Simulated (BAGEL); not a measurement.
**CH3FMgS (SMILES C[S][Mg][F]): HF/6-31G(d) (density fitting with qzvpp-jkfit, spherical functions)**

What is the energy change on altering one bond length of CH3FMgS at HF/6-31G* (density fitting with qzvpp-jkfit, spherical functions)? 

Program for the calculation: BAGEL 1.2.2.

1 further run of the same task is left out (set aside as unsound or not needed). Runs told in other sessions of the task aren't counted.

## 1. The molecule

CH3FMgS has 7 atoms, charge 0, and is taken as a singlet. As SMILES, `C[S][Mg][F]`. The coordinates come from a PBE0-D4/def2-TZVP relaxation.

Bond lengths: C1–S2 1.828 Å, S2–Mg3 2.275 Å, Mg3–F4 1.752 Å, C1–H5 1.090 Å, C1–H6 1.090 Å, C1–H7 1.090 Å. Angles: C1–S2–Mg3 103.7°, S2–Mg3–F4 180.0°, S2–C1–H5 112.0°, S2–C1–H6 106.7°, S2–C1–H7 112.0°, H5–C1–H6 108.1°, H5–C1–H7 109.7°, H6–C1–H7 108.1°.

## 2. The energy at HF/6-31G(d) (density fitting with qzvpp-jkfit, spherical functions)

File calc.json:

```json
{ "bagel" : [

{
  "title" : "molecule",
  "basis" : "6-31gs.json",
  "df_basis" : "qzvpp-jkfit",
  "angstrom" : true,
  "geometry" : [
    { "atom" : "C", "xyz" : [   -0.518400,    1.063300,   -0.200600 ] },
    { "atom" : "S", "xyz" : [    0.436900,    0.356000,    1.188100 ] },
    { "atom" : "Mg", "xyz" : [    0.928500,   -1.751200,    0.484100 ] },
    { "atom" : "F", "xyz" : [    1.306600,   -3.373200,   -0.058600 ] },
    { "atom" : "H", "xyz" : [   -1.441800,    0.514000,   -0.382000 ] },
    { "atom" : "H", "xyz" : [   -0.780000,    2.081500,    0.086600 ] },
    { "atom" : "H", "xyz" : [    0.068300,    1.109600,   -1.117500 ] }
  ]
},
{
  "title" : "hf"
},
{
  "title" : "print",
  "file" : "orbitals.molden",
  "orbitals" : true
}

]}
```

The basis set 6-31G* is read from a file made from the Basis Set Exchange's data (not shown).

The run is started by

```sh
$ BAGEL_NUM_THREADS=1 BAGEL calc.json > calc.out
```

The log of the run:

```text
* using 1 threads per process

  ===============================================================
  ===============================================================

  *** Geometry ***

  { "atom" : "C", "xyz" : [     -0.979634,      2.009346,     -0.379079 ] },
  { "atom" : "S", "xyz" : [      0.825621,      0.672743,      2.245184 ] },
  { "atom" : "Mg", "xyz" : [      1.754611,     -3.309288,      0.914816 ] },
  { "atom" : "F", "xyz" : [      2.469116,     -6.374424,     -0.110738 ] },
  { "atom" : "H", "xyz" : [     -2.724607,      0.971319,     -0.721875 ] },
  { "atom" : "H", "xyz" : [     -1.473986,      3.933465,      0.163650 ] },
  { "atom" : "H", "xyz" : [      0.129068,      2.096840,     -2.111769 ] },

  Number of auxiliary basis functions:      446

  Since a DF basis is specified, we compute 2- and 3-index integrals:
    o Being stored without compression. Storage requirement is 0.017 GB

  Number of basis functions:       70
  Number of electrons      :       46

    * METHOD: MOLECULE                             0.14

  *** RHF ***

  === Nuclear Repulsion ===
   169.8729914696

      * DIIS with orbital gradients will be used.

  === RHF iteration (6-31gs.json) ===
      0       -736.07421605          0.02088822           0.03
      1       -736.19075589          0.01410395           0.03
      2       -736.25958757          0.00140425           0.03
      3       -736.26104831          0.00038782           0.03
      4       -736.26117768          0.00013592           0.03
      5       -736.26120417          0.00004779           0.03
      6       -736.26120773          0.00001448           0.03
      7       -736.26120804          0.00000319           0.03
      8       -736.26120805          0.00000099           0.03
      9       -736.26120805          0.00000045           0.03
     10       -736.26120805          0.00000014           0.03
     11       -736.26120805          0.00000005           0.03
     12       -736.26120805          0.00000001           0.03
     13       -736.26120805          0.00000001           0.03
    * SCF iteration converged.

    * Permanent dipole moment:
           (    0.319165,    -0.333072,     0.385121) a.u.

    * METHOD: HF                                   0.55

    * METHOD: PRINT                                0.01

  ===============================================================
```

Run time: 0.84 s. Hardware: 1 thread of Intel Xeon 6975P-C (Granite Rapids), shared host.

## 3. The distorted shape at the same level

File input.json:

```json
{ "bagel": [

{
  "title": "molecule",
  "basis": "6-31gs.json",
  "df_basis": "qzvpp-jkfit",
  "angstrom": true,
  "geometry": [
    { "atom": "C", "xyz": [      -0.575109,       1.306575,      -0.119203 ] },
    { "atom": "S", "xyz": [       0.380191,       0.599275,       1.269497 ] },
    { "atom": "Mg", "xyz": [       0.871791,      -1.507925,       0.565497 ] },
    { "atom": "F", "xyz": [       1.306600,      -3.373200,      -0.058600 ] },
    { "atom": "H", "xyz": [      -1.498509,       0.757275,      -0.300603 ] },
    { "atom": "H", "xyz": [      -0.836709,       2.324775,       0.167997 ] },
    { "atom": "H", "xyz": [       0.011591,       1.352875,      -1.036103 ] }
  ]
},

{
  "title": "hf"
},

{
  "title": "print",
  "file": "orbitals.molden",
  "orbitals": true
}

]}
```

The basis set 6-31G* is read from a file made from the Basis Set Exchange's data (not shown).

The run is started by

```sh
$ BAGEL_NUM_THREADS=1 BAGEL input.json > input.out
```

The log of the run:

```text
* using 1 threads per process

  ===============================================================
  ===============================================================

  *** Geometry ***

  { "atom" : "C", "xyz" : [     -1.086799,      2.469069,     -0.225261 ] },
  { "atom" : "S", "xyz" : [      0.718457,      1.132466,      2.399002 ] },
  { "atom" : "Mg", "xyz" : [      1.647446,     -2.849565,      1.068634 ] },
  { "atom" : "F", "xyz" : [      2.469116,     -6.374424,     -0.110738 ] },
  { "atom" : "H", "xyz" : [     -2.831772,      1.431042,     -0.568057 ] },
  { "atom" : "H", "xyz" : [     -1.581151,      4.393188,      0.317468 ] },
  { "atom" : "H", "xyz" : [      0.021904,      2.556563,     -1.957951 ] },

  Number of auxiliary basis functions:      446

  Since a DF basis is specified, we compute 2- and 3-index integrals:
    o Being stored without compression. Storage requirement is 0.017 GB

  Number of basis functions:       70
  Number of electrons      :       46

    * METHOD: MOLECULE                             0.18

  *** RHF ***

  === Nuclear Repulsion ===
   164.0455125882

      * DIIS with orbital gradients will be used.

  === RHF iteration (6-31gs.json) ===
      0       -736.03239712          0.02128833           0.04
      1       -736.14601341          0.01567272           0.03
      2       -736.23505799          0.00152432           0.03
      3       -736.23679174          0.00044755           0.03
      4       -736.23695972          0.00015537           0.03
      5       -736.23699548          0.00005633           0.03
      6       -736.23700077          0.00001685           0.03
      7       -736.23700121          0.00000348           0.04
      8       -736.23700122          0.00000102           0.03
      9       -736.23700122          0.00000040           0.03
     10       -736.23700122          0.00000014           0.03
     11       -736.23700122          0.00000006           0.03
     12       -736.23700122          0.00000002           0.03
     13       -736.23700122          0.00000001           0.03
    * SCF iteration converged.

    * Permanent dipole moment:
           (    0.428989,    -0.769200,     0.255987) a.u.

    * METHOD: HF                                   0.57

    * METHOD: PRINT                                0.01

  ===============================================================
```

It took 0.9 s on 1 thread of Intel Xeon 6975P-C (Granite Rapids), shared host.

## 4. Summary of results

Level: HF/6-31G* (density fitting with qzvpp-jkfit, spherical functions).

```
                                                          quantity          value
                                         first shape: total energy  -736.26121 Eh
                                        first shape: dipole moment         1.53 D
                                          first shape: HOMO energy       -9.34 eV
                                          first shape: LUMO energy        1.03 eV
                                        first shape: HOMO–LUMO gap       10.37 eV
                                     distorted shape: total energy  -736.23700 Eh
                                    distorted shape: dipole moment         2.33 D
                                      distorted shape: HOMO energy       -9.55 eV
                                      distorted shape: LUMO energy        0.74 eV
                                    distorted shape: HOMO–LUMO gap       10.29 eV
energy change with the Mg3–F4 bond stretched from 1.752 to 2.014 Å       0.659 eV
```

With the Mg3–F4 bond stretched from 1.752 to 2.014 Å the energy rises by 0.66 eV (15.2 kcal/mol). The first shape isn't relaxed at this level, so the change isn't measured from a minimum.
